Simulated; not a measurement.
**Te3Br2: one candidate structure**

Aim: relax Te3Br2 from this start, anti-corundum type (R-3c, No. 167), and see where it ends.

Method: DFT PBE, scalar-relativistic, plane waves, PAW.

## 1. The structure to begin with

The structure is trigonal, space group R-3c (No. 167). Conventional cell: a = 7.418 Å, b = 7.418 Å, c = 20.252 Å, α = 90.00°, β = 90.00°, γ = 120.00°. Te (site symmetry 2) has 4 Br at 2.89 to 3.07 Å as nearest neighbours. Br (site symmetry 3) has 6 Te at 2.89 to 3.07 Å as nearest neighbours.

As a file:

```xyz
10
Lattice="3.7089 2.1413 6.7508 -3.7089 2.1413 6.7508 0.0000 -4.2827 6.7508" Properties=species:S:1:pos:R:3 pbc="T T T"
Te   -1.4372   -2.1413    8.4385
Te    2.5731   -0.1740    8.4385
Te   -1.1359    2.3153    8.4385
Te    1.4372    2.1413   11.8139
Te   -2.5731    0.1740   11.8139
Te    1.1359   -2.3153   11.8139
Br    0.0000    0.0000   17.2587
Br    0.0000    0.0000   13.1199
Br    0.0000    0.0000    2.9937
Br    0.0000    0.0000    7.1325
```

## 2. A first look at the start

input.yaml

```yaml
crystal:
  lattice:
    - [3.7089168388, 2.1413441353, 6.750785617]
    - [-3.7089168388, 2.1413441353, 6.750785617]
    - [0.0, -4.2826882707, 6.750785617]
  atoms:
    - { symbol: Te, position: [0.05625, 0.44375, 0.75] }
    - { symbol: Te, position: [0.75, 0.05625, 0.44375] }
    - { symbol: Te, position: [0.44375, 0.75, 0.05625] }
    - { symbol: Te, position: [0.94375, 0.55625, 0.25] }
    - { symbol: Te, position: [0.25, 0.94375, 0.55625] }
    - { symbol: Te, position: [0.55625, 0.25, 0.94375] }
    - { symbol: Br, position: [0.85218, 0.85218, 0.85218] }
    - { symbol: Br, position: [0.64782, 0.64782, 0.64782] }
    - { symbol: Br, position: [0.14782, 0.14782, 0.14782] }
    - { symbol: Br, position: [0.35218, 0.35218, 0.35218] }
basis:
  ecutwfc: 420
kpoints:
  mp_grid: { grid: [3, 3, 3] }
hamiltonian:
  xc: pbe
scf:
  occupations: { method: gaussian, width: 0.1 }
  lower_state_search: "off"
output:
  forces: true
  stress: true
  eigenvalues: true
```

On the command line:

```console
dft run input.yaml --threads 1 --pin off --max-ram 2560MiB --backend cpu --events-out ev --progress --plain --runs-dir out
```

The program printed:

```text
[... 33 lines left out ...]
SCF 1 converged in 7 iterations: F = -53005.588139 eV  dr2 = 9.00e-9
SCF converged after 7 iterations
Free energy (F): -53005.588139 eV
Harris-Foulkes:  -53005.588139 eV  (|F-HF|=1.78e-8)
Internal energy: -53005.543332 eV  (E = F + TS)
E sigma→0 (E₀):  -53005.565736 eV
Entropy (-TS):   -0.044807 eV (-4.481 meV/atom)
Fermi energy:    7.176559 eV
--- Per-component energies (eV) ---
  E_band       = -1733.576046
  E_kinetic    = 1609.669732
  E_local      = -9161.647425  (includes V_loc(G=0)·N_el)
  E_nonlocal   = -1579.989253
  E_hartree    = 5374.692602
  E_xc         = -1794.455982
  E_vxc        = -1027.554261  (∫ρ·V_xc dr)
  E_paw        = -36959.831915  (= ΣΔE_a)
  E_vpaw       = -2323.439849  (= ΣTr[D̂ρ^β])
  E_aug_tail   = -0.001176  (compensation charges beyond the density's cutoff)
  E_ewald      = -10493.979915
  E_smearing   = -0.044807  (= −TS)
  E_closure    = -0.000000  (closes the sum)
  Σ components = -53005.588139   (vs F -53005.588139, Δ=0.00e0)
--- Forces (eV/Å), atoms counted from 1 ---
  atom   1  Te     0.14936232     0.00000000     0.00000000
  atom   2  Te    -0.07468116     0.12935157     0.00000000
  atom   3  Te    -0.07468116    -0.12935157    -0.00000000
  atom   4  Te    -0.14936232     0.00000000     0.00000000
  atom   5  Te     0.07468116    -0.12935157    -0.00000000
  atom   6  Te     0.07468116     0.12935157     0.00000000
  atom   7  Br    -0.00000000     0.00000000    -0.34388744
  atom   8  Br    -0.00000000    -0.00000000     0.34388744
  atom   9  Br     0.00000000    -0.00000000     0.34388744
  atom  10  Br     0.00000000     0.00000000    -0.34388744
  max |Σ_I F_I| component: 5.55e-17 eV/Å
--- Stress (GPa, compression-positive) ---
        3.762743       0.000000       0.000000
        0.000000       3.762743      -0.000000
       -0.000000      -0.000000       4.139008
  P = ⅓ Tr σ = 3.8882 GPa (38.882 kbar)
--- Band table (eV; the first three rows and the last of 6) ---
  k-point 0: bands = ["-29.9264", "-29.9258", "-29.9258", "-29.9250", "-29.9242", "-29.9242", "-29.9128", "-29.9128", "-29.9127", "-29.9126", "-29.9126", "-29.9118", "-29.7974", "-29.7971", "-29.7969", "-29.7969", "-29.7966", "-29.7966", "-29.7096", "-29.7096", "-29.7095", "-29.7093", "-29.7093", "-29.7089", "-29.6896", "-29.6894", "-29.6886", "-29.6886", "-29.6886", "-29.6886", "-9.7581", "-9.3764", "-9.3375", "-9.2320", "-3.9711", "-3.8807", "-3.8807", "-3.5323", "-3.5323", "-3.1059", "0.6578", "0.6578", "1.1279", "1.9200", "1.9200", "2.0466", "2.2521", "2.3954", "2.3954", "3.6372", "3.6372", "3.7891", "5.1759", "5.8964", "5.9774", "5.9774", "6.0907", "6.0907", "6.3854", "6.3854", "6.6012", "6.6012", "6.9873", "6.9884", "8.0355", "8.0355", "8.1023", "8.4140", "8.5418", "8.5418", "11.7230", "12.8328"]
  k-point 1: bands = ["-29.9263", "-29.9260", "-29.9255", "-29.9250", "-29.9243", "-29.9242", "-29.9131", "-29.9130", "-29.9128", "-29.9127", "-29.9120", "-29.9117", "-29.7973", "-29.7971", "-29.7969", "-29.7969", "-29.7966", "-29.7966", "-29.7097", "-29.7097", "-29.7093", "-29.7093", "-29.7092", "-29.7089", "-29.6895", "-29.6894", "-29.6886", "-29.6886", "-29.6886", "-29.6886", "-9.6414", "-9.4277", "-9.3636", "-9.2918", "-3.9917", "-3.7820", "-3.6516", "-3.6289", "-3.5835", "-3.3787", "1.0924", "1.2116", "1.2144", "1.9260", "2.0003", "2.0009", "2.2388", "2.3799", "2.6030", "2.6694", "3.1384", "3.5176", "5.0458", "5.4530", "5.4952", "6.2152", "6.2218", "6.5704", "6.7170", "6.7251", "6.8158", "6.8584", "7.0759", "7.3932", "7.5196", "7.7412", "7.8776", "8.0824", "8.3237", "8.7466", "11.9973", "12.0609"]
  k-point 2: bands = ["-29.9262", "-29.9258", "-29.9255", "-29.9250", "-29.9246", "-29.9243", "-29.9131", "-29.9129", "-29.9129", "-29.9126", "-29.9120", "-29.9117", "-29.7973", "-29.7971", "-29.7969", "-29.7969", "-29.7967", "-29.7966", "-29.7097", "-29.7095", "-29.7095", "-29.7093", "-29.7092", "-29.7089", "-29.6895", "-29.6894", "-29.6886", "-29.6886", "-29.6886", "-29.6886", "-9.6208", "-9.4082", "-9.3822", "-9.3167", "-4.0266", "-4.0147", "-3.7127", "-3.4303", "-3.4166", "-3.3348", "0.9335", "1.0731", "1.4792", "1.5958", "1.7576", "1.8265", "2.1266", "2.6389", "2.7173", "3.1018", "3.5088", "3.8499", "4.9555", "5.2794", "5.7185", "5.8474", "5.8906", "6.1857", "6.3216", "6.3865", "6.4429", "6.9478", "7.2160", "7.5817", "7.6769", "8.0184", "8.1635", "8.3847", "8.5591", "8.6378", "11.7222", "12.1250"]
  k-point 5: bands = ["-29.9260", "-29.9260", "-29.9253", "-29.9249", "-29.9247", "-29.9245", "-29.9131", "-29.9129", "-29.9129", "-29.9127", "-29.9119", "-29.9119", "-29.7972", "-29.7971", "-29.7969", "-29.7968", "-29.7968", "-29.7967", "-29.7097", "-29.7095", "-29.7095", "-29.7093", "-29.7091", "-29.7091", "-29.6895", "-29.6895", "-29.6886", "-29.6886", "-29.6886", "-29.6886", "-9.5378", "-9.5031", "-9.3662", "-9.3266", "-4.0103", "-3.8316", "-3.7977", "-3.5939", "-3.4380", "-3.2934", "1.0750", "1.3520", "1.3876", "1.5134", "1.8324", "2.0037", "2.0099", "2.5915", "2.6307", "3.0456", "3.3537", "3.5773", "5.1507", "5.2689", "5.4810", "5.6421", "5.9564", "6.2268", "6.2783", "6.4619", "6.6093", "7.2208", "7.4595", "7.4721", "7.7930", "7.9479", "8.0781", "8.1397", "8.1906", "8.8930", "12.0299", "12.5052"]
```

Run time: 5.1 s. Hardware: 1 thread of Intel Xeon 6975P-C (Granite Rapids), shared host; peak memory 0.62 GiB.

The probe gives pressure 3.9 GPa, largest force 0.34 eV/Å, gap on this mesh none (metal). By this gap the next run takes a mesh of 6×6×6.

(Continued in part 2 of 2.)
